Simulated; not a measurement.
# Cd4Te3Se: gaps at several levels of theory, part 3 of 3

The task, for Cd4Te3Se: read the levels at named points of the zone under several functionals.

DFT PBEsol, scalar-relativistic, plane waves, PAW. Earlier steps stand in the parts before. Steps at another level of theory say so in their titles or inputs.

### Step 6. Levels with PBEsol

input.yaml

```yaml
crystal:
  lattice:
    - [-6.3896612229, 6.3896612229, 0.0]
    - [-6.3908000327, -0.0011388098, 6.3832123977]
    - [0.0011388098, 6.3908000327, 6.3832123977]
  atoms:
    - { symbol: Cd, position: [-0.0043987207, -0.006378002, 0.0151754435] }
    - { symbol: Cd, position: [0.4956012793, -0.006378002, 0.0151754435] }
    - { symbol: Cd, position: [-0.0004130913, 0.5004130913, 0.0004130913] }
    - { symbol: Cd, position: [0.0089611933, -0.0089611933, 0.4910388067] }
    - { symbol: Cd, position: [0.4995869087, 0.5004130913, 0.0004130913] }
    - { symbol: Cd, position: [0.5089611933, -0.0089611933, 0.4910388067] }
    - { symbol: Cd, position: [-0.0043987207, 0.5151754435, 0.493621998] }
    - { symbol: Cd, position: [0.4956012793, 0.5151754435, 0.493621998] }
    - { symbol: Se, position: [0.8739031617, 0.8760968383, 0.3760968383] }
    - { symbol: Se, position: [0.3739031617, 0.8760968383, 0.3760968383] }
    - { symbol: Te, position: [0.8749192256, 0.3733360749, 0.376825474] }
    - { symbol: Te, position: [0.8749192256, 0.876825474, 0.8733360749] }
    - { symbol: Te, position: [0.3749192256, 0.3733360749, 0.376825474] }
    - { symbol: Te, position: [0.3749192256, 0.876825474, 0.8733360749] }
    - { symbol: Te, position: [0.8765077266, 0.3734922734, 0.8734922734] }
    - { symbol: Te, position: [0.3765077266, 0.3734922734, 0.8734922734] }
basis:
  ecutwfc: 420
kpoints:
  mp_grid: { grid: [6, 6, 6] }
  band_path: { path: [[0.0, 0.0, 0.0], [0.05, 0.0, 0.0]], npoints: 1 }
hamiltonian:
  xc: pbesol
scf:
  occupations: { method: gaussian, width: 0.02 }
  n_extra_bands: 11
output:
  forces: true
  stress: true
  eigenvalues: true
  write_density: true
  write_potential: true
  elf: true
  volumetric_format: npy
```

Command:

```bash
> dft run input.yaml --threads 4 --pin off --max-ram 10240MiB --backend cpu --events-out ev --progress --plain --runs-dir out
```

Log:

```text
Warning: RAYON_NUM_THREADS=4 ignored (pool sized by the plan → 4); use --threads N
scf.n_extra_bands = 11 over 144 filled bands (N_el = 288.0): the run solves 155 bands
Engine: dft, aarch64-unknown-linux-gnu
Pseudopotentials: kind: paw
Pseudopotential: Cd, paw, valence charge 20, recommended cutoff 420 eV (normal), Cd.paw
Pseudopotential: Se, paw, valence charge 16, recommended cutoff 420 eV (normal), Se.paw
Pseudopotential: Te, paw, valence charge 16, recommended cutoff 420 eV (normal), Te.paw
Functional definition: PBEsol
  exchange = pbesol_x
  correlation = pbesol_c
Crystal: 16 atoms, lattice volume = 521.410 Å³
Basis set: ecut = 420 eV, 10109 PW (Γ), exchange–correlation on 128×128×128 points (8 copies of the dense FFT grid, shifted against one another)
Bands: 155, of which v1, the nominal top of the filled ones, is band 144 counted from 1 (143 counted from 0)
Symmetry: 8 space group operations
Space group: Amm2 (ITA 38), of the structure as read, at distance tolerance 8.0e-5 Å
k-points: 46 of 216 (time reversal used)
Non-local potential: Cd, projectors of the file, l = 0: 3, l = 1: 2, l = 2: 2, l = 3: 1
Non-local potential: Se, projectors of the file, l = 0: 2, l = 1: 2, l = 2: 3, l = 3: 1
Non-local potential: Te, projectors of the file, l = 0: 2, l = 1: 2, l = 2: 2, l = 3: 2
PAW form: soft (Blöchl's): semilocal exchange-correlation on the pseudo side does not see the compensation charge
PAW frozen core: Cd, regenerated for the run's functional, and the local potential with it (the file was generated under x = pbe(κ = 0.804, μ = 0.2195149727645171), c = pbe(β = 0.06672455060314922))
PAW frozen core: Se, regenerated for the run's functional, and the local potential with it (the file was generated under x = pbe(κ = 0.804, μ = 0.2195149727645171), c = pbe(β = 0.06672455060314922))
PAW frozen core: Te, regenerated for the run's functional, and the local potential with it (the file was generated under x = pbe(κ = 0.804, μ = 0.2195149727645171), c = pbe(β = 0.06672455060314922))
PAW one-centre angular grid: Cd, 590 points (default); XC on 64 Gauss nodes
PAW one-centre angular grid: Se, 590 points (default); XC on 64 Gauss nodes
PAW one-centre angular grid: Te, 590 points (default); XC on 64 Gauss nodes
Initial density: superposition of atomic densities (neutral atoms: chi_scale 0, normalization atom), corrected by the library's trained network
Initial wavefunctions: pseudopotential atomic-orbital guess
Functional: x = pbesol(κ = 0.804, μ = 0.12345679012345678), c = pbesol(β = 0.046)
SCF iter   1: F=—  HF=-117736.721834 eV  |F-HF|=—  |Δ(HF+E_count)|=         —  Δρ=3.98e-3  dr2=1.09e-1  ethr=1.77e-3  ⟨swp⟩=6.0  Hψ=26542  notcnv=0
preconditioner: auto → Resta (q_TF=auto, 2.471 Å⁻¹)  ε∞=5.2  [insulator: Δε(μ)=0.314 eV  Ē_g=9.550 eV  σ=0.020 eV  W_gap=1.00  n_scr=136 (ndim 8)  ℏωp=19.5 eV  f_vac=0.192  D(μ)=0.00/eV (n_scr^D=0)  ε∞_Penn≈5.2]
SCF iter   2: F=—  HF=-117736.694512 eV  |F-HF|=—  |Δ(HF+E_count)|=   2.73e-2  Δρ=1.64e-3  dr2=2.42e-2  ethr=3.79e-5  ⟨swp⟩=2.4  Hψ=12492  notcnv=0  defer=182
SCF iter   3: F=—  HF=-117736.690791 eV  |F-HF|=—  |Δ(HF+E_count)|=   3.72e-3  Δρ=4.79e-4  dr2=2.51e-3  ethr=8.41e-6  ⟨swp⟩=2.0  Hψ=10485  notcnv=0  defer=182
SCF iter   4: F=—  HF=-117736.691669 eV  |F-HF|=—  |Δ(HF+E_count)|=   8.78e-4  Δρ=1.83e-4  dr2=3.41e-4  ethr=8.72e-7  ⟨swp⟩=2.0  Hψ=10333  notcnv=0  defer=182
SCF iter   5: F=—  HF=-117736.691981 eV  |F-HF|=—  |Δ(HF+E_count)|=   3.12e-4  Δρ=8.19e-5  dr2=5.75e-5  ethr=1.18e-7  ⟨swp⟩=2.0  Hψ=12100  notcnv=0  defer=182
SCF iter   6: F=—  HF=-117736.691547 eV  |F-HF|=—  |Δ(HF+E_count)|=   4.34e-4  Δρ=3.19e-5  dr2=5.78e-6  ethr=2.00e-8  ⟨swp⟩=2.0  Hψ=12100  notcnv=0  defer=182
SCF iter   7: F=—  HF=-117736.691553 eV  |F-HF|=—  |Δ(HF+E_count)|=   6.12e-6  Δρ=1.01e-5  dr2=5.44e-7  ethr=2.01e-9  ⟨swp⟩=2.0  Hψ=13204  notcnv=0  defer=182
SCF iter   8: F=-117736.691554 eV  HF=-117736.691554 eV  |F-HF|=1.17e-7  |Δ(HF+E_count)|=   1.35e-6  Δρ=2.54e-6  dr2=4.99e-8  ethr=3.47e-11  ⟨swp⟩=14.0  Hψ=52335  notcnv=0
SCF 1 converged in 8 iterations: F = -117736.691554 eV  dr2 = 4.99e-8
NSCF: frozen V_eff on 2 k-points
SCF converged after 8 iterations
Free energy (F): -117736.691554 eV
Harris-Foulkes:  -117736.691554 eV  (|F-HF|=1.17e-7)
Internal energy: -117736.691554 eV  (E = F + TS)
E sigma→0 (E₀):  -117736.691554 eV
Fermi energy:    7.567011 eV
--- Per-component energies (eV) ---
  E_band       = -6558.905481
  E_kinetic    = 5361.070878
  E_local      = -45479.211993  (includes V_loc(G=0)·N_el)
  E_nonlocal   = -2738.947563
  E_hartree    = 22526.271745
  E_xc         = -2348.412083
  E_vxc        = -2586.881913  (∫ρ·V_xc dr)
  E_paw        = -63357.450308  (= ΣΔE_a)
  E_vpaw       = -6167.473453  (= ΣTr[D̂ρ^β])
  E_aug_tail   = -0.002444  (compensation charges beyond the density's cutoff)
  E_ewald      = -31707.011255
  E_core_change = 7.001470  (= ΣΔE_core)
  E_smearing   = -0.000000  (= −TS)
  E_closure    = -0.000000  (closes the sum)
  Σ components = -117736.691554   (vs F -117736.691554, Δ=0.00e0)
--- Forces (eV/Å), atoms counted from 1 ---
  atom   1  Cd     0.00089115     0.00089115     0.00082327
  atom   2  Cd     0.00089115     0.00089115     0.00082327
  atom   3  Cd     0.00000000     0.00000000    -0.00078415
  atom   4  Cd     0.00000000     0.00000000     0.00268191
  atom   5  Cd     0.00000000     0.00000000    -0.00078415
  atom   6  Cd     0.00000000     0.00000000     0.00268191
  atom   7  Cd    -0.00089115    -0.00089115     0.00082327
  atom   8  Cd    -0.00089115    -0.00089115     0.00082327
  atom   9  Se    -0.00000000    -0.00000000     0.00028786
  atom  10  Se    -0.00000000    -0.00000000     0.00028786
  atom  11  Te     0.00140154     0.00140154    -0.00156106
  atom  12  Te    -0.00140154    -0.00140154    -0.00156106
  atom  13  Te     0.00140154     0.00140154    -0.00156106
  atom  14  Te    -0.00140154    -0.00140154    -0.00156106
  atom  15  Te    -0.00000000    -0.00000000    -0.00071334
  atom  16  Te    -0.00000000    -0.00000000    -0.00071334
  max |Σ_I F_I| component: 6.62e-6 eV/Å
--- Stress (GPa, compression-positive) ---
        0.002582      -0.004934       0.000000
       -0.004934       0.002582       0.000000
        0.000000       0.000000       0.008534
  P = ⅓ Tr σ = 0.0046 GPa (0.046 kbar)
--- Band table (eV; the first three rows and the last of 46) ---
  k-point 0: bands = ["-94.6345", "-94.6345", "-94.5714", "-94.5714", "-94.5714", "-94.5714", "-94.5134", "-94.5134", "-55.7404", "-55.7404", "-55.7318", "-55.7318", "-55.7179", "-55.7179", "-55.6722", "-55.6722", "-55.6722", "-55.6722", "-55.6698", "-55.6698", "-55.6698", "-55.6698", "-55.6552", "-55.6552", "-55.6551", "-55.6551", "-55.6083", "-55.6083", "-55.6066", "-55.6066", "-55.6043", "-55.6042", "-39.8124", "-39.8124", "-39.8082", "-39.8082", "-39.8068", "-39.8067", "-39.8006", "-39.8006", "-39.7974", "-39.7973", "-28.5810", "-28.5808", "-28.5807", "-28.5806", "-28.5789", "-28.5789", "-28.5786", "-28.5786", "-28.5706", "-28.5705", "-28.5700", "-28.5699", "-28.5653", "-28.5650", "-28.5647", "-28.5645", "-28.5577", "-28.5576", "-28.5576", "-28.5575", "-28.5240", "-28.5236", "-28.5169", "-28.5169", "-28.5131", "-28.5129", "-28.5105", "-28.5101", "-28.5011", "-28.5007", "-5.2497", "-5.1362", "-3.7154", "-3.4233", "-3.4223", "-3.3222", "-3.3101", "-3.2902", "-0.8857", "-0.8759", "-0.8719", "-0.8142", "-0.8075", "-0.8020", "-0.7894", "-0.7882", "-0.7856", "-0.7797", "-0.7774", "-0.7016", "-0.7016", "-0.7006", "-0.6786", "-0.6765", "-0.6708", "-0.6696", "-0.6660", "-0.6629", "-0.6121", "-0.6046", "-0.5923", "-0.5689", "-0.5654", "-0.5628", "-0.5600", "-0.5576", "-0.5562", "-0.5309", "-0.5194", "-0.5058", "-0.5037", "-0.3221", "-0.2954", "-0.2265", "-0.2232", "-0.1015", "-0.0938", "-0.0873", "2.7868", "2.8049", "2.8921", "2.9109", "3.0214", "3.0406", "3.0476", "5.2773", "5.3397", "5.3819", "5.3970", "5.4175", "5.5353", "6.3435", "6.3903", "6.4221", "6.5325", "6.5728", "6.5753", "6.7181", "6.7271", "7.3351", "7.3674", "7.3992", "7.7348", "8.9297", "9.1312", "9.3385", "9.3671", "9.8795", "9.9521", "9.9947", "10.1268", "10.1377", "10.1631"]
  k-point 1: bands = ["-94.6345", "-94.6345", "-94.5714", "-94.5714", "-94.5714", "-94.5714", "-94.5134", "-94.5134", "-55.7404", "-55.7404", "-55.7318", "-55.7318", "-55.7179", "-55.7179", "-55.6722", "-55.6722", "-55.6722", "-55.6722", "-55.6698", "-55.6698", "-55.6698", "-55.6698", "-55.6552", "-55.6552", "-55.6551", "-55.6551", "-55.6083", "-55.6083", "-55.6066", "-55.6066", "-55.6043", "-55.6042", "-39.8124", "-39.8123", "-39.8082", "-39.8082", "-39.8068", "-39.8067", "-39.8006", "-39.8006", "-39.7974", "-39.7973", "-28.5809", "-28.5808", "-28.5808", "-28.5806", "-28.5789", "-28.5789", "-28.5786", "-28.5786", "-28.5705", "-28.5705", "-28.5700", "-28.5700", "-28.5653", "-28.5650", "-28.5647", "-28.5645", "-28.5577", "-28.5576", "-28.5576", "-28.5575", "-28.5240", "-28.5236", "-28.5169", "-28.5169", "-28.5131", "-28.5129", "-28.5105", "-28.5101", "-28.5011", "-28.5007", "-5.2472", "-5.1360", "-3.6991", "-3.4328", "-3.4147", "-3.3228", "-3.3186", "-3.2994", "-0.8811", "-0.8712", "-0.8562", "-0.8095", "-0.8028", "-0.7994", "-0.7894", "-0.7852", "-0.7812", "-0.7749", "-0.7735", "-0.7087", "-0.7076", "-0.7041", "-0.6789", "-0.6759", "-0.6744", "-0.6717", "-0.6684", "-0.6619", "-0.6137", "-0.6060", "-0.5952", "-0.5742", "-0.5685", "-0.5656", "-0.5634", "-0.5626", "-0.5561", "-0.5333", "-0.5232", "-0.5074", "-0.5056", "-0.3427", "-0.3201", "-0.2493", "-0.2170", "-0.1108", "-0.1087", "-0.1012", "2.8531", "2.9000", "2.9649", "3.0582", "3.0955", "3.1093", "3.1493", "5.2023", "5.2816", "5.3431", "5.3919", "5.3931", "5.5526", "6.1310", "6.1349", "6.3197", "6.3443", "6.4638", "6.5135", "6.5358", "6.6297", "6.7112", "7.3020", "7.3382", "8.3143", "9.2698", "9.2839", "9.6359", "9.6960", "10.0158", "10.0773", "10.1127", "10.3581", "10.3733", "10.4043"]
  k-point 2: bands = ["-94.6345", "-94.6345", "-94.5714", "-94.5714", "-94.5714", "-94.5714", "-94.5134", "-94.5134", "-55.7404", "-55.7404", "-55.7318", "-55.7318", "-55.7179", "-55.7179", "-55.6722", "-55.6722", "-55.6722", "-55.6722", "-55.6698", "-55.6698", "-55.6698", "-55.6698", "-55.6552", "-55.6552", "-55.6551", "-55.6551", "-55.6083", "-55.6083", "-55.6066", "-55.6066", "-55.6043", "-55.6042", "-39.8124", "-39.8123", "-39.8082", "-39.8082", "-39.8068", "-39.8067", "-39.8006", "-39.8006", "-39.7974", "-39.7973", "-28.5809", "-28.5808", "-28.5808", "-28.5806", "-28.5789", "-28.5789", "-28.5786", "-28.5786", "-28.5704", "-28.5703", "-28.5701", "-28.5701", "-28.5652", "-28.5651", "-28.5647", "-28.5645", "-28.5577", "-28.5576", "-28.5576", "-28.5575", "-28.5240", "-28.5236", "-28.5169", "-28.5169", "-28.5131", "-28.5129", "-28.5105", "-28.5101", "-28.5011", "-28.5007", "-5.2421", "-5.1357", "-3.6579", "-3.4646", "-3.3910", "-3.3336", "-3.3243", "-3.3239", "-0.8710", "-0.8626", "-0.8137", "-0.8014", "-0.7903", "-0.7898", "-0.7886", "-0.7878", "-0.7623", "-0.7584", "-0.7521", "-0.7284", "-0.7262", "-0.7169", "-0.6907", "-0.6882", "-0.6871", "-0.6648", "-0.6556", "-0.6515", "-0.6170", "-0.6090", "-0.6038", "-0.5873", "-0.5810", "-0.5781", "-0.5670", "-0.5654", "-0.5568", "-0.5374", "-0.5309", "-0.5104", "-0.5091", "-0.4978", "-0.3159", "-0.2493", "-0.1991", "-0.1376", "-0.1340", "-0.1227", "3.0171", "3.0655", "3.0967", "3.2301", "3.2405", "3.2503", "3.7091", "5.0177", "5.0929", "5.1817", "5.4544", "5.4853", "5.5250", "5.6448", "5.6967", "5.7685", "5.7793", "6.2062", "6.2639", "6.2929", "6.5932", "6.7416", "7.1767", "7.1950", "8.8075", "9.4451", "9.8817", "10.1673", "10.1925", "10.2844", "10.2922", "10.2953", "11.0749", "11.0762", "11.0976"]
  k-point 45: bands = ["-94.6345", "-94.6345", "-94.5714", "-94.5714", "-94.5714", "-94.5714", "-94.5134", "-94.5134", "-55.7404", "-55.7404", "-55.7318", "-55.7318", "-55.7179", "-55.7179", "-55.6722", "-55.6722", "-55.6722", "-55.6722", "-55.6698", "-55.6698", "-55.6698", "-55.6698", "-55.6552", "-55.6552", "-55.6551", "-55.6551", "-55.6083", "-55.6083", "-55.6066", "-55.6066", "-55.6043", "-55.6043", "-39.8124", "-39.8124", "-39.8082", "-39.8082", "-39.8068", "-39.8068", "-39.8006", "-39.8006", "-39.7974", "-39.7974", "-28.5808", "-28.5808", "-28.5807", "-28.5807", "-28.5788", "-28.5788", "-28.5788", "-28.5788", "-28.5704", "-28.5704", "-28.5701", "-28.5701", "-28.5649", "-28.5649", "-28.5648", "-28.5648", "-28.5576", "-28.5576", "-28.5576", "-28.5576", "-28.5238", "-28.5238", "-28.5169", "-28.5169", "-28.5130", "-28.5130", "-28.5103", "-28.5103", "-28.5009", "-28.5009", "-5.1883", "-5.1883", "-3.5276", "-3.5276", "-3.4071", "-3.4071", "-3.3151", "-3.3151", "-0.8311", "-0.8311", "-0.8250", "-0.8250", "-0.7784", "-0.7784", "-0.7659", "-0.7659", "-0.7535", "-0.7535", "-0.7358", "-0.7358", "-0.7265", "-0.7265", "-0.7069", "-0.7069", "-0.6568", "-0.6568", "-0.6414", "-0.6414", "-0.6191", "-0.6191", "-0.6044", "-0.6044", "-0.5875", "-0.5875", "-0.5745", "-0.5745", "-0.5569", "-0.5569", "-0.5279", "-0.5279", "-0.5240", "-0.5240", "-0.4222", "-0.4222", "-0.1825", "-0.1825", "-0.0648", "-0.0648", "3.1442", "3.1442", "3.2578", "3.2578", "3.8414", "3.8414", "4.3965", "4.3965", "4.7823", "4.7823", "4.9991", "4.9991", "5.5559", "5.5559", "5.7922", "5.7922", "5.8960", "5.8960", "6.1281", "6.1281", "6.2549", "6.2549", "6.8005", "6.8005", "9.8768", "9.8768", "10.5574", "10.5574", "10.7434", "10.7434", "11.0361", "11.0361", "11.3813", "11.3813", "11.6878"]
```

Run time: 5.7 min. Hardware: 4 threads of Arm Neoverse N1, shared host; peak memory 3.5 GiB.

Levels at named points, in eV from the top of the last band filled by count:

```csv
point,band 142,band 143,band 144,band 145,band 146,band 147
Γ,-0.06,-0.03,0.00,0.34,1.53,1.73
near G,-0.14,-0.07,-0.03,0.45,1.55,1.77
```

### Step 7. The run at r2SCAN

input.yaml, as its differences from that of step 6:

```diff
@@ -23,3 +23,3 @@
 basis:
-  ecutwfc: 420
+  ecutwfc: 500
 kpoints:
@@ -28,3 +28,3 @@
 hamiltonian:
-  xc: pbesol
+  xc: r2scan
 scf:
@@ -36,5 +36 @@
   eigenvalues: true
-  write_density: true
-  write_potential: true
-  elf: true
-  volumetric_format: npy
```

Command:

```bash
> dft run input.yaml --threads 4 --pin off --max-ram 10240MiB --backend cpu --events-out ev --progress --plain --runs-dir out
```

Log, cut to the lines that bear on the results:

```text
Warning: RAYON_NUM_THREADS=4 ignored (pool sized by the plan → 4); use --threads N
scf.n_extra_bands = 11 over 144 filled bands (N_el = 288.0): the run solves 155 bands
[...]
Pseudopotentials: kind: paw
Pseudopotential: Cd, paw, valence charge 20, recommended cutoff 500 eV (meta_gga), Cd.paw
Pseudopotential: Se, paw, valence charge 16, recommended cutoff 500 eV (meta_gga), Se.paw
[...]
  atom   5  Cd     0.00000000     0.00000000    -0.00143619
  atom   6  Cd     0.00000000     0.00000000    -0.02209853
  atom   7  Cd    -0.01205559    -0.01205559     0.01275962
  atom   8  Cd    -0.01205559    -0.01205559     0.01275962
[...]
--- Stress (GPa, compression-positive) ---
        1.377762      -0.000641       0.000000
       -0.000641       1.377762       0.000000
        0.000000       0.000000       1.377786
  P = ⅓ Tr σ = 1.3778 GPa (13.778 kbar)
--- Band table (eV; the first three rows and the last of 46) ---
[...]
```

It took 8.8 min on 4 threads of Arm Neoverse N1, shared host; peak memory 5.4 GiB.

Levels at named points, in eV from the top of the last band filled by count:

```csv
point,band 142,band 143,band 144,band 145,band 146,band 147
Γ,-0.07,-0.03,0.00,0.90,2.02,2.27
near G,-0.09,-0.07,-0.02,0.97,2.04,2.30
```

### Step 8. All levels side by side

```csv
level,k mesh,gap (eV),least direct gap (eV),top at,bottom at,CPU time (s)
PBEsol,6×6×6,0.34,0.34,Γ,Γ,1400
r2SCAN,6×6×6,0.90,0.90,Γ,Γ,2100
```

Gaps are by band count over the mesh and the named points; a gap of 0 means that the bands overlap or touch.

### Step 9. Summary of results

This closing draws on all 3 parts. Changes of volume or cell count from the first structure of part 1.

| quantity | value |
| --- | --- |
| relaxed cell | a = 4.518 Å, b = 9.040 Å, c = 12.766 Å, α = 90.00°, β = 90.00°, γ = 90.00° |
| space group (0.01 Å) | Amm2 (No. 38) |
| volume | 32.59 Å³/atom |
| formation energy (elements from runs with the same settings, not shown) | -0.42 eV/atom |
| gap, PBEsol | 0.34 eV, direct |
| gap, r2SCAN | 0.90 eV, direct |

What this shows: The relaxed volume is 2.2 % larger than at the start. The gap runs from 0.34 eV (PBEsol) to 0.90 eV (r2SCAN). These runs have no spin-orbit coupling; with Te it would split and shift bands.

The gaps are Kohn-Sham values of a semilocal functional, not quasiparticle or optical gaps. Such gaps usually fall short of the measured ones; spin-orbit coupling, left out here, narrows gaps with Te, so the two errors partly cancel.
